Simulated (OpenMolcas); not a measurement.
**A workflow on C3H10Si (SMILES C[SiH](C)C)**

Aim: the energy (UHF/cc-pVDZ), then the energy (CASSCF(8,7)/cc-pVDZ), then the energy (CASPT2(8,7)/cc-pVDZ), then the energy, then a single-point energy (SC-NEVPT2(8,7)/cc-pVDZ), then a single-point energy, then the energy (MC-PDFT[tPBE](8,7)/cc-pVDZ) of C3H10Si. 

Program for the calculation: OpenMolcas 26.06.

### Step 1. The structure to begin with

C3H10Si has 14 atoms, charge 0, and is taken as a singlet. SMILES: `C[SiH](C)C`. One bond was lengthened or shortened from a relaxed shape.

Bond lengths: C1–Si2 2.155 Å, Si2–C3 1.874 Å, Si2–C4 1.874 Å, C1–H5 1.093 Å, C1–H6 1.093 Å, C1–H7 1.094 Å, Si2–H8 1.494 Å, C3–H9 1.094 Å, C3–H10 1.093 Å, C3–H11 1.093 Å, C4–H12 1.093 Å, C4–H13 1.094 Å, C4–H14 1.093 Å. Some angles: C1–Si2–C3 110.3°, C1–Si2–C4 110.3°, C3–Si2–C4 110.3°, C1–Si2–H8 108.6°, C3–Si2–H8 108.6°, C4–Si2–H8 108.6°, Si2–C1–H5 111.2°, Si2–C1–H6 111.1°, Si2–C1–H7 110.9°, Si2–C3–H9 110.9°.

### Step 2. A single-point energy at UHF/cc-pVDZ (run 1)

step1.input

```
>>> EXPORT MOLCAS_PRINT=2
&gateway
baslib=$CurrDir
basisset
C.cc-pVDZ....
C1 -1.049487 1.247157 -1.246466 angstrom
C3 1.239400 0.684100 1.077800 angstrom
C4 -0.051300 -1.756700 -0.277600 angstrom
End of Basis
basisset
Si.cc-pVDZ....
Si2 -0.338800 -0.014600 0.348900 angstrom
End of Basis
basisset
H.cc-pVDZ....
H5 -1.980787 0.861757 -1.668966 angstrom
H6 -1.238587 2.263257 -0.891166 angstrom
H7 -0.314287 1.305857 -2.053966 angstrom
H8 -1.379500 -0.059300 1.420400 angstrom
H9 2.029000 0.733500 0.322800 angstrom
H10 1.601800 0.063500 1.901200 angstrom
H11 1.081800 1.694100 1.464300 angstrom
H12 -0.968800 -2.184000 -0.689800 angstrom
H13 0.706900 -1.767300 -1.065700 angstrom
H14 0.291900 -2.413100 0.526000 angstrom
End of Basis
&seward
&scf
uhf
scramble=0.25
prorbitals=1 2
```

The basis set cc-pVDZ is read from a file made from the Basis Set Exchange's data (not shown).

On the command line:

```
export MOLCAS_MEM=1860
pymolcas step1.input > step1.log
```

What it wrote (excerpt; [...] marks lines left out):

```text
--- Start Module: gateway ---
[...]
--- Stop Module: gateway /rc=_RC_ALL_IS_WELL_ ---
--- Start Module: seward ---
[...]
      Basis functions          110
--- Stop Module: seward /rc=_RC_ALL_IS_WELL_ ---
[...]
--- Start Module: scf ---
[...]
       Convergence after  15 Iterations
[...]
::    Total SCF energy                               -408.3714556293
[...]
      Total spin, S                                     0.0000000000
[...]
      Total electronic charge=   42.000000
      Total            charge=   -0.000000
[...]
      Dipole Moment (debye):
      Origin of the operator (angstrom)=   -0.1079    0.0296    0.0495
                   X=  6.3233E-01               Y= -3.3730E-01               Z=  4.9957E-03           Total=  7.1668E-01
      Quadrupole Moment (debye*angstrom):
[...]
--- Stop Module: scf /rc=_RC_ALL_IS_WELL_ ---
[...]
```

Wall time 16 s (1 thread of Arm Neoverse V1, shared host); peak memory 0.65 GiB.

### Step 3. A single-point energy at CASSCF(8,7)/cc-pVDZ (run 2)

step2.input

```
&GATEWAY
 BasLib=$CurrDir
 BasisSet
 C.cc-pVDZ....
 C1 -1.049487 1.247157 -1.246466 angstrom
 C3 1.239400 0.684100 1.077800 angstrom
 C4 -0.051300 -1.756700 -0.277600 angstrom
 End of Basis
 BasisSet
 Si.cc-pVDZ....
 Si2 -0.338800 -0.014600 0.348900 angstrom
 End of Basis
 BasisSet
 H.cc-pVDZ....
 H5 -1.980787 0.861757 -1.668966 angstrom
 H6 -1.238587 2.263257 -0.891166 angstrom
 H7 -0.314287 1.305857 -2.053966 angstrom
 H8 -1.379500 -0.059300 1.420400 angstrom
 H9 2.029000 0.733500 0.322800 angstrom
 H10 1.601800 0.063500 1.901200 angstrom
 H11 1.081800 1.694100 1.464300 angstrom
 H12 -0.968800 -2.184000 -0.689800 angstrom
 H13 0.706900 -1.767300 -1.065700 angstrom
 H14 0.291900 -2.413100 0.526000 angstrom
 End of Basis

&SEWARD

&RASSCF
 FileOrb=$CurrDir/step1.UnaOrb
 Spin=1
 Nactel=8 0 0
 Inactive=17
 Ras2=7
 OrbListing=Nothing
 OrbAppear=Compact
```

The basis set cc-pVDZ is read from a file made from the Basis Set Exchange's data (not shown).

On the command line:

```
export MOLCAS_MEM=1860
pymolcas step2.input > step2.log
```

What it wrote (excerpt; [...] marks lines left out):

```text
--- Start Module: gateway ---
[...]
--- Stop Module: gateway /rc=_RC_ALL_IS_WELL_ ---
--- Start Module: seward ---
[...]
      Basis functions          110
--- Stop Module: seward /rc=_RC_ALL_IS_WELL_ ---
[...]
--- Start Module: rasscf ---
[...]
      Number of active orbitals                  7
[...]
      Spin quantum number                      0.0
[...]
      Active orbitals                            7
[...]
      Number of CSFs                           490
[...]
      Number of root(s) required                 1
[...]
      Convergence after 20 iterations
[...]
      printout of CI-coefficients larger than  0.05 for root  1
      energy=    -408.420877
      conf/sym  1111111     Coeff  Weight
             1  2222000  -0.98338 0.96705
             3  2220200   0.11128 0.01238
            74  2202020   0.07064 0.00499
           145  2022002   0.08607 0.00741
      Natural orbitals and occupation numbers for root  1
      sym 1:   1.999654   1.980557   1.984607   1.968541   0.032461   0.014702   0.019478
      ************************************************************************************************************************
      *                                                    Final results                                                     *
[...]
::    RASSCF root number  1 Total energy:   -408.42087680
[...]
      Total electronic charge=   42.000000
      Total            charge=   -0.000000
[...]
      Dipole Moment (debye):
      Origin of the operator (angstrom)=   -0.1079    0.0296    0.0495
                   X=  5.7916E-01               Y= -3.3947E-01               Z= -7.3338E-02           Total=  6.7531E-01
      Quadrupole Moment (debye*angstrom):
[...]
--- Stop Module: rasscf /rc=_RC_ALL_IS_WELL_ ---
[...]
```

It took 23 s on 1 thread of Arm Neoverse V1, shared host; peak memory 0.65 GiB.

### Step 4. The energy at CASPT2(8,7)/cc-pVDZ (run 3)

step3.inp

```
&gateway
  baslib
  $CurrDir
  basisset
  C.cc-pVDZ....
  C1 -1.049487 1.247157 -1.246466 angstrom
  C3 1.239400 0.684100 1.077800 angstrom
  C4 -0.051300 -1.756700 -0.277600 angstrom
  End of Basis
  basisset
  Si.cc-pVDZ....
  Si2 -0.338800 -0.014600 0.348900 angstrom
  End of Basis
  basisset
  H.cc-pVDZ....
  H5 -1.980787 0.861757 -1.668966 angstrom
  H6 -1.238587 2.263257 -0.891166 angstrom
  H7 -0.314287 1.305857 -2.053966 angstrom
  H8 -1.379500 -0.059300 1.420400 angstrom
  H9 2.029000 0.733500 0.322800 angstrom
  H10 1.601800 0.063500 1.901200 angstrom
  H11 1.081800 1.694100 1.464300 angstrom
  H12 -0.968800 -2.184000 -0.689800 angstrom
  H13 0.706900 -1.767300 -1.065700 angstrom
  H14 0.291900 -2.413100 0.526000 angstrom
  End of Basis

&seward

&rasscf
  fileorb
  $CurrDir/step2.RasOrb
  spin
  1
  nactel
  8 0 0
  inactive
  17
  ras2
  7
  orblisting
  Nothing
  orbappear
  Compact

&caspt2
  ipea
  0.25
  imaginary
  0.1
  frozen
  8
```

The basis set cc-pVDZ is read from a file made from the Basis Set Exchange's data (not shown).

On the command line:

```
export MOLCAS_MEM=1860
pymolcas step3.inp > step3.log
```

What it wrote (excerpt; [...] marks lines left out):

```text
--- Start Module: gateway ---
[...]
--- Stop Module: gateway /rc=_RC_ALL_IS_WELL_ ---
[...]
      Basis functions          110
[...]
--- Start Module: rasscf ---
[...]
      Number of active orbitals                  7
[...]
      Spin quantum number                      0.0
[...]
      Active orbitals                            7
[...]
      Number of CSFs                           490
[...]
      Number of root(s) required                 1
[...]
      Convergence after  5 iterations
[...]
      printout of CI-coefficients larger than  0.05 for root  1
      energy=    -408.420877
      conf/sym  1111111     Coeff  Weight
             1  2222000  -0.98338 0.96704
             3  2220200   0.11129 0.01239
            74  2202020   0.07064 0.00499
           145  2022002   0.08607 0.00741
      Natural orbitals and occupation numbers for root  1
      sym 1:   1.999654   1.980552   1.984606   1.968536   0.032465   0.014705   0.019482
      ************************************************************************************************************************
      *                                                    Final results                                                     *
[...]
::    RASSCF root number  1 Total energy:   -408.42087682
[...]
      Total electronic charge=   42.000000
      Total            charge=   -0.000000
[...]
      Dipole Moment (debye):
      Origin of the operator (angstrom)=   -0.1079    0.0296    0.0495
                   X=  5.7915E-01               Y= -3.3948E-01               Z= -7.3269E-02           Total=  6.7529E-01
      Quadrupole Moment (debye*angstrom):
[...]
--- Stop Module: rasscf /rc=_RC_ALL_IS_WELL_ ---
[...]
--- Start Module: caspt2 ---
[...]
 ###    WARNING: User changed nr of frozen orbitals.                         ###
 ###############################################################################
[...]
      E2 (Variational):          -0.5008205328
      Total energy:            -408.9216973541
[...]
      Reference weight:           0.84548
[...]
::    CASPT2 Root  1     Total energy:   -408.92169735
[...]
--- Stop Module: caspt2 /rc=_RC_ALL_IS_WELL_ ---
[...]
```

Wall time 17 s (1 thread of Arm Neoverse V1, shared host); peak memory 0.65 GiB.

### Step 5. A single-point energy at CASPT2[IPEA 0](8,7)/cc-pVDZ (run 4)

step4.inp

```
>>> EXPORT MOLCAS_PRINT=2
&GATEWAY
BASLIB
$CurrDir
BASISSET
C.cc-pVDZ....
C1 -1.049487 1.247157 -1.246466 angstrom
C3 1.239400 0.684100 1.077800 angstrom
C4 -0.051300 -1.756700 -0.277600 angstrom
End of Basis
BASISSET
Si.cc-pVDZ....
Si2 -0.338800 -0.014600 0.348900 angstrom
End of Basis
BASISSET
H.cc-pVDZ....
H5 -1.980787 0.861757 -1.668966 angstrom
H6 -1.238587 2.263257 -0.891166 angstrom
H7 -0.314287 1.305857 -2.053966 angstrom
H8 -1.379500 -0.059300 1.420400 angstrom
H9 2.029000 0.733500 0.322800 angstrom
H10 1.601800 0.063500 1.901200 angstrom
H11 1.081800 1.694100 1.464300 angstrom
H12 -0.968800 -2.184000 -0.689800 angstrom
H13 0.706900 -1.767300 -1.065700 angstrom
H14 0.291900 -2.413100 0.526000 angstrom
End of Basis
&SEWARD
&RASSCF
FILEORB
$CurrDir/step2.RasOrb
SPIN
1
NACTEL
8 0 0
INACTIVE
17
RAS2
7
ORBLISTING
Nothing
ORBAPPEAR
Compact
&CASPT2
IPEA
0
IMAGINARY
0.1
FROZEN
8
```

The basis set cc-pVDZ is read from a file made from the Basis Set Exchange's data (not shown).

On the command line:

```
export MOLCAS_MEM=1860
pymolcas step4.inp > step4.log
```

What it wrote (excerpt; [...] marks lines left out):

```text
--- Start Module: gateway ---
[...]
--- Stop Module: gateway /rc=_RC_ALL_IS_WELL_ ---
[...]
      Basis functions          110
[...]
--- Start Module: rasscf ---
[...]
      Number of active orbitals                  7
[...]
      Spin quantum number                      0.0
[...]
      Active orbitals                            7
[...]
      Number of CSFs                           490
[...]
      Number of root(s) required                 1
[...]
      Convergence after  5 iterations
[...]
      printout of CI-coefficients larger than  0.05 for root  1
      energy=    -408.420877
      conf/sym  1111111     Coeff  Weight
             1  2222000  -0.98338 0.96704
             3  2220200   0.11129 0.01239
            74  2202020   0.07064 0.00499
           145  2022002   0.08607 0.00741
      Natural orbitals and occupation numbers for root  1
      sym 1:   1.999654   1.980552   1.984606   1.968536   0.032465   0.014705   0.019482
      ************************************************************************************************************************
      *                                                    Final results                                                     *
[...]
::    RASSCF root number  1 Total energy:   -408.42087682
[...]
      Total electronic charge=   42.000000
      Total            charge=   -0.000000
[...]
      Dipole Moment (debye):
      Origin of the operator (angstrom)=   -0.1079    0.0296    0.0495
                   X=  5.7915E-01               Y= -3.3948E-01               Z= -7.3269E-02           Total=  6.7529E-01
      Quadrupole Moment (debye*angstrom):
[...]
--- Stop Module: rasscf /rc=_RC_ALL_IS_WELL_ ---
[...]
--- Start Module: caspt2 ---
[...]
 ###    WARNING: User changed nr of frozen orbitals.                         ###
 ###############################################################################
[...]
      E2 (Variational):          -0.5014996796
      Total energy:            -408.9223765009
[...]
      Reference weight:           0.84501
[...]
::    CASPT2 Root  1     Total energy:   -408.92237650
[...]
--- Stop Module: caspt2 /rc=_RC_ALL_IS_WELL_ ---
[...]
```

Run time: 18 s. Hardware: 1 thread of Arm Neoverse V1, shared host; peak memory 0.65 GiB.

[end of part 1 of 2]
